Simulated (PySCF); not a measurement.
# One shape, several levels: CH5ClNNbO (SMILES [CH3][Nb](=[NH])([OH])[Cl])

Aim: a comparison of 6 runs (HF/STO-3G, HF/3-21G, HF/def2-SVP, B3LYP/3-21G, PBE0/def2-SVP, TPSSh/def2-SVP) of CH5ClNNbO. 

The results are computed with PySCF 2.14.0.

2 further runs of the same task are left out: 2 set aside as unsound or not needed.

## 1. The molecule

CH5ClNNbO: 10 atoms, total charge 0, spin state singlet. As SMILES, `[CH3][Nb](=[NH])([OH])[Cl]`. The shape is that of a PBE0-D4/def2-TZVP optimisation. This is one conformer, not always the lowest.

Bond lengths: C1–Nb2 2.144 Å, Nb2–N3 1.736 Å, Nb2–O4 1.899 Å, Nb2–Cl5 2.313 Å, C1–H6 1.092 Å, C1–H7 1.095 Å, C1–H8 1.096 Å, N3–H9 1.009 Å, O4–H10 0.959 Å. Some angles: C1–Nb2–N3 102.7°, C1–Nb2–O4 107.2°, C1–Nb2–Cl5 108.5°, N3–Nb2–O4 107.7°, N3–Nb2–Cl5 112.2°, O4–Nb2–Cl5 117.4°, Nb2–C1–H6 112.1°, Nb2–C1–H7 108.8°, Nb2–C1–H8 109.8°, Nb2–N3–H9 175.0°.

## 2. Energy and forces at HF/STO-3G (run 1)

Input file start.xyz:

```xyz
10

C     -1.382800    -0.270100    -0.454100
Nb     0.542800     0.369500     0.238800
N      0.787800    -0.613400     1.649000
O      1.814300    -0.165500    -1.066100
Cl     0.428800     2.622200     0.751200
H     -1.416400    -1.346700    -0.636200
H     -2.129900    -0.031200     0.310000
H     -1.639800     0.259800    -1.378700
H      1.015700    -1.161400     2.464600
H      2.062500     0.285500    -1.875800
```

Input file input.py:

```python
import pyscf.grad
from pyscf import gto, scf

mol = gto.M(
    atom='start.xyz',
    verbose=3,
    charge=0,
    basis='sto-3g',
    spin=0,
    max_memory=1860,
)

hf = scf.RHF(mol)
hf.conv_tol = 1e-10
hf.kernel()
if not hf.converged:
    hf = hf.newton().run(hf.mo_coeff, hf.mo_occ)

e_final = hf.e_tot
print(f'total energy: {e_final:.8f} hartree')
grad = hf.Gradients().kernel()
dip = hf.dip_moment()
pop, q = hf.mulliken_pop()
```

Run with:

```bash
OMP_NUM_THREADS=1 python input.py
```

Log:

```text
converged SCF energy = -4338.67649560789
total energy: -4338.67649561 hartree
--------------- RHF gradients ---------------
         x                y                z
0 C     0.0053865631    -0.0007488493     0.0014498543
1 Nb    -0.0401573036     0.0485661854    -0.0253915816
2 N     0.0112845974    -0.0562151920     0.0799983972
3 O     0.0348417433     0.0053167188    -0.0608394951
4 Cl    -0.0014787120     0.0048497274     0.0018842507
5 H     0.0011367946    -0.0084161531     0.0002393105
6 H    -0.0036753069     0.0022191193     0.0085987453
7 H     0.0012681378     0.0062961385    -0.0073911195
8 H    -0.0054804730     0.0155972017    -0.0219145947
9 H    -0.0031260407    -0.0174648967     0.0233662330
----------------------------------------------
Dipole moment(X, Y, Z, Debye):  0.73390, -1.61223, -1.47456
 ** Mulliken pop  **
pop of  0 C 1s            1.99202
pop of  0 C 2s            1.23035
pop of  0 C 2px           1.10616
pop of  0 C 2py           1.00037
pop of  0 C 2pz           0.99277
pop of  1 Nb 1s           1.99999
pop of  1 Nb 2s           1.99937
pop of  1 Nb 3s           1.99752
pop of  1 Nb 4s           2.01712
pop of  1 Nb 5s           0.48344
pop of  1 Nb 2px          2.00001
pop of  1 Nb 2py          2.00001
pop of  1 Nb 2pz          2.00001
pop of  1 Nb 3px          1.99512
pop of  1 Nb 3py          1.99506
pop of  1 Nb 3pz          1.99506
pop of  1 Nb 4px          1.95021
pop of  1 Nb 4py          1.95199
pop of  1 Nb 4pz          1.94305
pop of  1 Nb 5px          0.36401
pop of  1 Nb 5py          0.31691
pop of  1 Nb 5pz          0.27096
pop of  1 Nb 3dxy         1.98109
pop of  1 Nb 3dyz         1.97912
pop of  1 Nb 3dz^2        1.98176
pop of  1 Nb 3dxz         1.98209
pop of  1 Nb 3dx2-y2      1.98097
pop of  1 Nb 4dxy         0.44531
pop of  1 Nb 4dyz         0.49937
pop of  1 Nb 4dz^2        0.61925
pop of  1 Nb 4dxz         0.66249
pop of  1 Nb 4dx2-y2      0.56570
pop of  2 N 1s            1.99582
pop of  2 N 2s            1.58901
pop of  2 N 2px           1.36056
pop of  2 N 2py           1.27827
pop of  2 N 2pz           1.19899
pop of  3 O 1s            1.99738
pop of  3 O 2s            1.80240
pop of  3 O 2px           1.66299
pop of  3 O 2py           1.65353
pop of  3 O 2pz           1.29138
pop of  4 Cl 1s           1.99996
pop of  4 Cl 2s           1.99872
pop of  4 Cl 3s           1.99371
pop of  4 Cl 2px          1.99828
pop of  4 Cl 2py          1.99271
pop of  4 Cl 2pz          1.99835
pop of  4 Cl 3px          1.89271
pop of  4 Cl 3py          1.62463
pop of  4 Cl 3pz          1.90616
pop of  5 H 1s            0.94509
pop of  6 H 1s            0.94678
pop of  7 H 1s            0.95951
pop of  8 H 1s            0.82113
pop of  9 H 1s            0.79330
 ** Mulliken atomic charges  **
charge of    0C =     -0.32167
charge of    1Nb =      1.02302
charge of    2N =     -0.42265
charge of    3O =     -0.40768
charge of    4Cl =     -0.40522
charge of    5H =      0.05491
charge of    6H =      0.05322
charge of    7H =      0.04049
charge of    8H =      0.17887
charge of    9H =      0.20670
```

Wall time 11 s (1 thread of Intel Xeon at 2.70GHz, shared host); peak memory 0.13 GiB.

## 3. Energy and forces at HF/3-21G (run 2)

Input file job.py:

```python
from pyscf import gto

molecule = gto.M(
    atom=[
    ('C', (-1.382800, -0.270100, -0.454100)),
    ('Nb', (0.542800, 0.369500, 0.238800)),
    ('N', (0.787800, -0.613400, 1.649000)),
    ('O', (1.814300, -0.165500, -1.066100)),
    ('Cl', (0.428800, 2.622200, 0.751200)),
    ('H', (-1.416400, -1.346700, -0.636200)),
    ('H', (-2.129900, -0.031200, 0.310000)),
    ('H', (-1.639800, 0.259800, -1.378700)),
    ('H', (1.015700, -1.161400, 2.464600)),
    ('H', (2.062500, 0.285500, -1.875800)),
],
    verbose=4,
    max_memory=1860,
    basis='3-21g',
)

myscf = molecule.RHF()
myscf.conv_tol = 1e-10
myscf.kernel()
if not myscf.converged:
    myscf = myscf.newton().run(myscf.mo_coeff, myscf.mo_occ)

e_tot = myscf.e_tot
print('Final energy', e_tot)
grad = myscf.nuc_grad_method().kernel()
dip = myscf.dip_moment()
pop, q = myscf.mulliken_pop()
```

Run with:

```bash
OMP_NUM_THREADS=1 python job.py
```

Log:

```text
PySCF version 2.14.0

[... 72 lines left out ...]
converged SCF energy = -4362.2056417797
Final energy -4362.205641779698
[... 11 lines left out ...]
Dipole moment(X, Y, Z, Debye):  0.04827, -1.89530, -1.44567
[... 97 lines left out ...]
charge of    9H =      0.42095
```

It took 14 s on 1 thread of Intel Xeon at 2.70GHz, shared host; peak memory 0.17 GiB.

Runs 3 to 5 aren't shown in full; the table further down has their settings and results.

## 4. Energy and forces at TPSSh/def2-SVP (core potential) (run 6)

Input file run.py:

```python
# [CH3][Nb](=[NH])([OH])[Cl]
import pyscf.grad
from pyscf import gto, dft

mol = gto.M(
    atom='''
C   -1.382800  -0.270100  -0.454100
Nb   0.542800   0.369500   0.238800
N    0.787800  -0.613400   1.649000
O    1.814300  -0.165500  -1.066100
Cl   0.428800   2.622200   0.751200
H   -1.416400  -1.346700  -0.636200
H   -2.129900  -0.031200   0.310000
H   -1.639800   0.259800  -1.378700
H    1.015700  -1.161400   2.464600
H    2.062500   0.285500  -1.875800
''',
    spin=0,
    basis='def2-svp',
    max_memory=1860,
    ecp={'Nb': 'def2-svp'},
    verbose=3,
)

mf = dft.RKS(mol)
mf.xc = 'tpssh'
mf.conv_tol = 1e-10
mf.grids.level = 5
mf.kernel()
if not mf.converged:
    mf = mf.newton().run(mf.mo_coeff, mf.mo_occ)

e_final = mf.e_tot
print('Final energy', e_final)
grad = mf.Gradients().kernel()
dip = mf.dip_moment()
pop, q = mf.mulliken_pop()
```

Run with:

```bash
OMP_NUM_THREADS=1 python run.py
```

Log:

```text
converged SCF energy = -688.149258748894
Final energy -688.1492587488945
[... 8 lines left out ...]
Dipole moment(X, Y, Z, Debye):  0.20586, -0.67544, -1.37365
[... 127 lines left out ...]
charge of    9H =      0.21914
```

Wall time 3.3 min (1 thread of Intel Xeon at 2.70GHz, shared host); peak memory 1.2 GiB.

## 5. All runs side by side

```csv
run,level,core potential,integration grid,energy (Eh),dipole moment (D),HOMO energy (eV),LUMO energy (eV),wall time
1,HF/STO-3G,–,–,-4338.676496,2.30,-8.56,5.07,11 s
2,HF/3-21G,–,–,-4362.205642,2.38,-11.06,1.41,14 s
3,HF/def2-SVP (core potential),def2-svp,–,-685.791692,1.57,-11.05,1.98,33 s
4,B3LYP/3-21G,–,5,-4366.172784,2.26,-7.43,-2.15,72 s
5,PBE0/def2-SVP (core potential),def2-svp,5,-687.776886,1.51,-7.86,-1.68,1.7 min
6,TPSSh/def2-SVP (core potential),def2-svp,5,-688.149259,1.54,-7.09,-2.11,3.3 min
```

## 6. Summary of results

| quantity | value |
| --- | --- |
| run 6: total energy | -688.14926 Eh |
| run 6: dipole moment | 1.54 D |
| run 6: HOMO energy | -7.09 eV |
| run 6: LUMO energy | -2.11 eV |
| run 6: HOMO–LUMO gap | 4.98 eV |
| run 6: largest force on an atom | 0.514 eV/Å |

What this shows: The dipole moment (its size) runs from 1.51 D (PBE0/def2-SVP) to 2.38 D (HF/3-21G). The two ends differ in method and basis and core potential. The HOMO–LUMO gap runs from 4.98 eV (TPSSh/def2-SVP) to 13.63 eV (HF/STO-3G). Totals of different functionals can't be ranked against each other. Some runs of one species differ in core potentials or relativity; totals across that change don't compare. In run 1 the basis is minimal, so the values are rough. In runs 1, 2, 4 relativity is left out where basis or elements ask for it. All runs together took 7.1 min, the longest 3.3 min.
